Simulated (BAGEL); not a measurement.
# C2H5BO (SMILES B/C=C/O): HF/6-311+G(d,p) (density fitting with qzvpp-jkfit)

What is the vertical singlet–triplet gap of C2H5BO at HF/6-311+G** (density fitting with qzvpp-jkfit)? 

Program for the calculation: BAGEL 1.2.2.

### 1 The system as given

The species is C2H5BO (9 atoms), meant as a singlet with charge 0. As SMILES, `B/C=C/O`. The coordinates come from a PBE0-D4/def2-TZVP relaxation. This is a higher conformer, about 8 kJ/mol above the lowest found by a separate search.

Bond lengths: B1–C2 1.510 Å, C2–C3 1.345 Å, C3–O4 1.336 Å, B1–H5 1.197 Å, B1–H6 1.201 Å, C2–H7 1.087 Å, C3–H8 1.089 Å, O4–H9 0.961 Å. Angles: B1–C2–C3 118.3°, C2–C3–O4 123.3°, B1–C2–H7 124.4°, C3–C2–H7 117.3°, C2–B1–H5 122.1°, C2–B1–H6 119.0°, C2–C3–H8 120.7°, O4–C3–H8 116.1°, C3–O4–H9 110.4°, H5–B1–H6 118.9°.

### 2 A single-point energy at HF/6-311+G(d,p) (density fitting with qzvpp-jkfit)

Input file job.json:

```json
{ "bagel": [

{
  "title": "molecule",
  "basis": "6-311+gss.json",
  "df_basis": "qzvpp-jkfit",
  "angstrom": "true",
  "geometry": [
    { "atom": "B", "xyz": [   -0.282800,    0.909000,   -1.314600 ] },
    { "atom": "C", "xyz": [    0.540200,    0.034200,   -0.399500 ] },
    { "atom": "C", "xyz": [   -0.034800,   -0.431600,    0.724200 ] },
    { "atom": "O", "xyz": [    0.600200,   -1.212400,    1.603600 ] },
    { "atom": "H", "xyz": [    0.160100,    1.360100,   -2.331100 ] },
    { "atom": "H", "xyz": [   -1.418300,    1.160500,   -1.013000 ] },
    { "atom": "H", "xyz": [    1.573400,   -0.248500,   -0.585700 ] },
    { "atom": "H", "xyz": [   -1.067600,   -0.181900,    0.964200 ] },
    { "atom": "H", "xyz": [    0.018100,   -1.435700,    2.334900 ] }
  ]
},
{
  "title": "hf"
},
{
  "title": "print",
  "file": "orbitals.molden",
  "orbitals": "true"
}

]}
```

The basis set 6-311+G** is read from a file made from the Basis Set Exchange's data (not shown).

Command:

```bash
$ BAGEL_NUM_THREADS=1 BAGEL job.json > job.out
```

What it wrote:

```text
* using 1 threads per process

  ===============================================================
  ===============================================================

  *** Geometry ***

  { "atom" : "B", "xyz" : [     -0.534415,      1.717761,     -2.484234 ] },
  { "atom" : "C", "xyz" : [      1.020830,      0.064629,     -0.754946 ] },
  { "atom" : "C", "xyz" : [     -0.065762,     -0.815606,      1.368540 ] },
  { "atom" : "O", "xyz" : [      1.134214,     -2.291104,      3.030365 ] },
  { "atom" : "H", "xyz" : [      0.302545,      2.570217,     -4.405141 ] },
  { "atom" : "H", "xyz" : [     -2.680199,      2.193027,     -1.914293 ] },
  { "atom" : "H", "xyz" : [      2.973295,     -0.469597,     -1.106813 ] },
  { "atom" : "H", "xyz" : [     -2.017472,     -0.343741,      1.822074 ] },
  { "atom" : "H", "xyz" : [      0.034204,     -2.713080,      4.412322 ] },

  Number of auxiliary basis functions:      392

  Since a DF basis is specified, we compute 2- and 3-index integrals:
    o Being stored without compression. Storage requirement is 0.044 GB

  Number of basis functions:      118
  Number of electrons      :       30

    * METHOD: MOLECULE                             0.21

  *** RHF ***

  === Nuclear Repulsion ===
   101.8530822431

      * DIIS with orbital gradients will be used.

  === RHF iteration (6-311+gss.json) ===
      0       -177.93025443          0.02456786           0.05
      1       -178.12473802          0.01507508           0.05
      2       -178.20576627          0.00220775           0.06
      3       -178.20826903          0.00092074           0.06
      4       -178.20866734          0.00014282           0.06
      5       -178.20868614          0.00004704           0.06
      6       -178.20868861          0.00002299           0.06
      7       -178.20868907          0.00000602           0.05
      8       -178.20868912          0.00000260           0.06
      9       -178.20868913          0.00000092           0.05
     10       -178.20868913          0.00000052           0.05
     11       -178.20868913          0.00000015           0.05
     12       -178.20868913          0.00000004           0.05
     13       -178.20868913          0.00000002           0.05
     14       -178.20868913          0.00000001           0.05
    * SCF iteration converged.

    * Permanent dipole moment:
           (    0.566798,     0.376402,    -0.972230) a.u.

    * METHOD: HF                                   0.99

    * METHOD: PRINT                                0.04

  ===============================================================
```

Run time: 1.4 s. Hardware: 1 thread of Arm Neoverse V1, shared host; peak memory 0.13 GiB.

### 3 The triplet, same level

Input file job.json:

```json
{ "bagel": [

{
  "title": "molecule",
  "basis": "6-311+gss.json",
  "df_basis": "qzvpp-jkfit",
  "angstrom": true,
  "geometry": [
    { "atom": "B", "xyz": [      -0.282800,       0.909000,      -1.314600 ] },
    { "atom": "C", "xyz": [       0.540200,       0.034200,      -0.399500 ] },
    { "atom": "C", "xyz": [      -0.034800,      -0.431600,       0.724200 ] },
    { "atom": "O", "xyz": [       0.600200,      -1.212400,       1.603600 ] },
    { "atom": "H", "xyz": [       0.160100,       1.360100,      -2.331100 ] },
    { "atom": "H", "xyz": [      -1.418300,       1.160500,      -1.013000 ] },
    { "atom": "H", "xyz": [       1.573400,      -0.248500,      -0.585700 ] },
    { "atom": "H", "xyz": [      -1.067600,      -0.181900,       0.964200 ] },
    { "atom": "H", "xyz": [       0.018100,      -1.435700,       2.334900 ] }
  ]
},

{
  "title": "uhf",
  "nopen": 2
},

{
  "title": "print",
  "file": "orbitals.molden",
  "orbitals": true
}

]}
```

The basis set 6-311+G** is read from a file made from the Basis Set Exchange's data (not shown).

Command:

```bash
$ BAGEL_NUM_THREADS=1 BAGEL job.json > job.out
```

What it wrote:

```text
* using 1 threads per process

  ===============================================================
  ===============================================================

  *** Geometry ***

  { "atom" : "B", "xyz" : [     -0.534415,      1.717761,     -2.484234 ] },
  { "atom" : "C", "xyz" : [      1.020830,      0.064629,     -0.754946 ] },
  { "atom" : "C", "xyz" : [     -0.065762,     -0.815606,      1.368540 ] },
  { "atom" : "O", "xyz" : [      1.134214,     -2.291104,      3.030365 ] },
  { "atom" : "H", "xyz" : [      0.302545,      2.570217,     -4.405141 ] },
  { "atom" : "H", "xyz" : [     -2.680199,      2.193027,     -1.914293 ] },
  { "atom" : "H", "xyz" : [      2.973295,     -0.469597,     -1.106813 ] },
  { "atom" : "H", "xyz" : [     -2.017472,     -0.343741,      1.822074 ] },
  { "atom" : "H", "xyz" : [      0.034204,     -2.713080,      4.412322 ] },

  Number of auxiliary basis functions:      392

  Since a DF basis is specified, we compute 2- and 3-index integrals:
    o Being stored without compression. Storage requirement is 0.044 GB

  Number of basis functions:      118
  Number of electrons      :       30

    * METHOD: MOLECULE                             0.20

  *** Open-shell HF ***

  === Nuclear Repulsion ===
   101.8530822431

      * DIIS with orbital gradients will be used.

  === UHF iteration (6-311+gss.json) ===
      0       -177.48346760          0.06105900           0.11
      1       -177.61238576          0.06404550           0.11
      2       -177.94618386          0.03814728           0.11
      3       -178.08926870          0.00434869           0.11
      4       -178.09486806          0.00252785           0.11
      5       -178.09702576          0.00106821           0.11
      6       -178.09819552          0.00059378           0.11
      7       -178.09870266          0.00022787           0.11
      8       -178.09880024          0.00011360           0.11
      9       -178.09881914          0.00007273           0.11
     10       -178.09882932          0.00003443           0.11
     11       -178.09883126          0.00001344           0.11
     12       -178.09883150          0.00000483           0.11
     13       -178.09883161          0.00000215           0.11
     14       -178.09883166          0.00000118           0.11
     15       -178.09883167          0.00000053           0.11
     16       -178.09883167          0.00000017           0.12
     17       -178.09883167          0.00000007           0.11
     18       -178.09883167          0.00000002           0.11
     19       -178.09883167          0.00000001           0.11
    * SCF iteration converged.

    * S^2 (UHF) is 2.0167

    * Permanent dipole moment:
           (    0.241658,     0.474138,    -0.928022) a.u.

    * METHOD: UHF                                  2.40

    * METHOD: PRINT                                0.04

  ===============================================================
```

It took 2.8 s on 1 thread of Arm Neoverse V1, shared host; peak memory 0.13 GiB.

### 4 What came out

At HF/6-311+G** (density fitting with qzvpp-jkfit):

```
                                        quantity          value
                           singlet: total energy  -178.20869 Eh
                          singlet: dipole moment         3.02 D
                            singlet: HOMO energy       -9.83 eV
                            singlet: LUMO energy        1.35 eV
                          singlet: HOMO–LUMO gap       11.18 eV
                           triplet: total energy  -178.09883 Eh
                          triplet: dipole moment         2.72 D
                                   triplet: ⟨S²⟩          2.017
vertical energy of the triplet above the singlet       2.989 eV
```

At this shape the triplet lies 2.99 eV (69 kcal/mol) above the singlet.
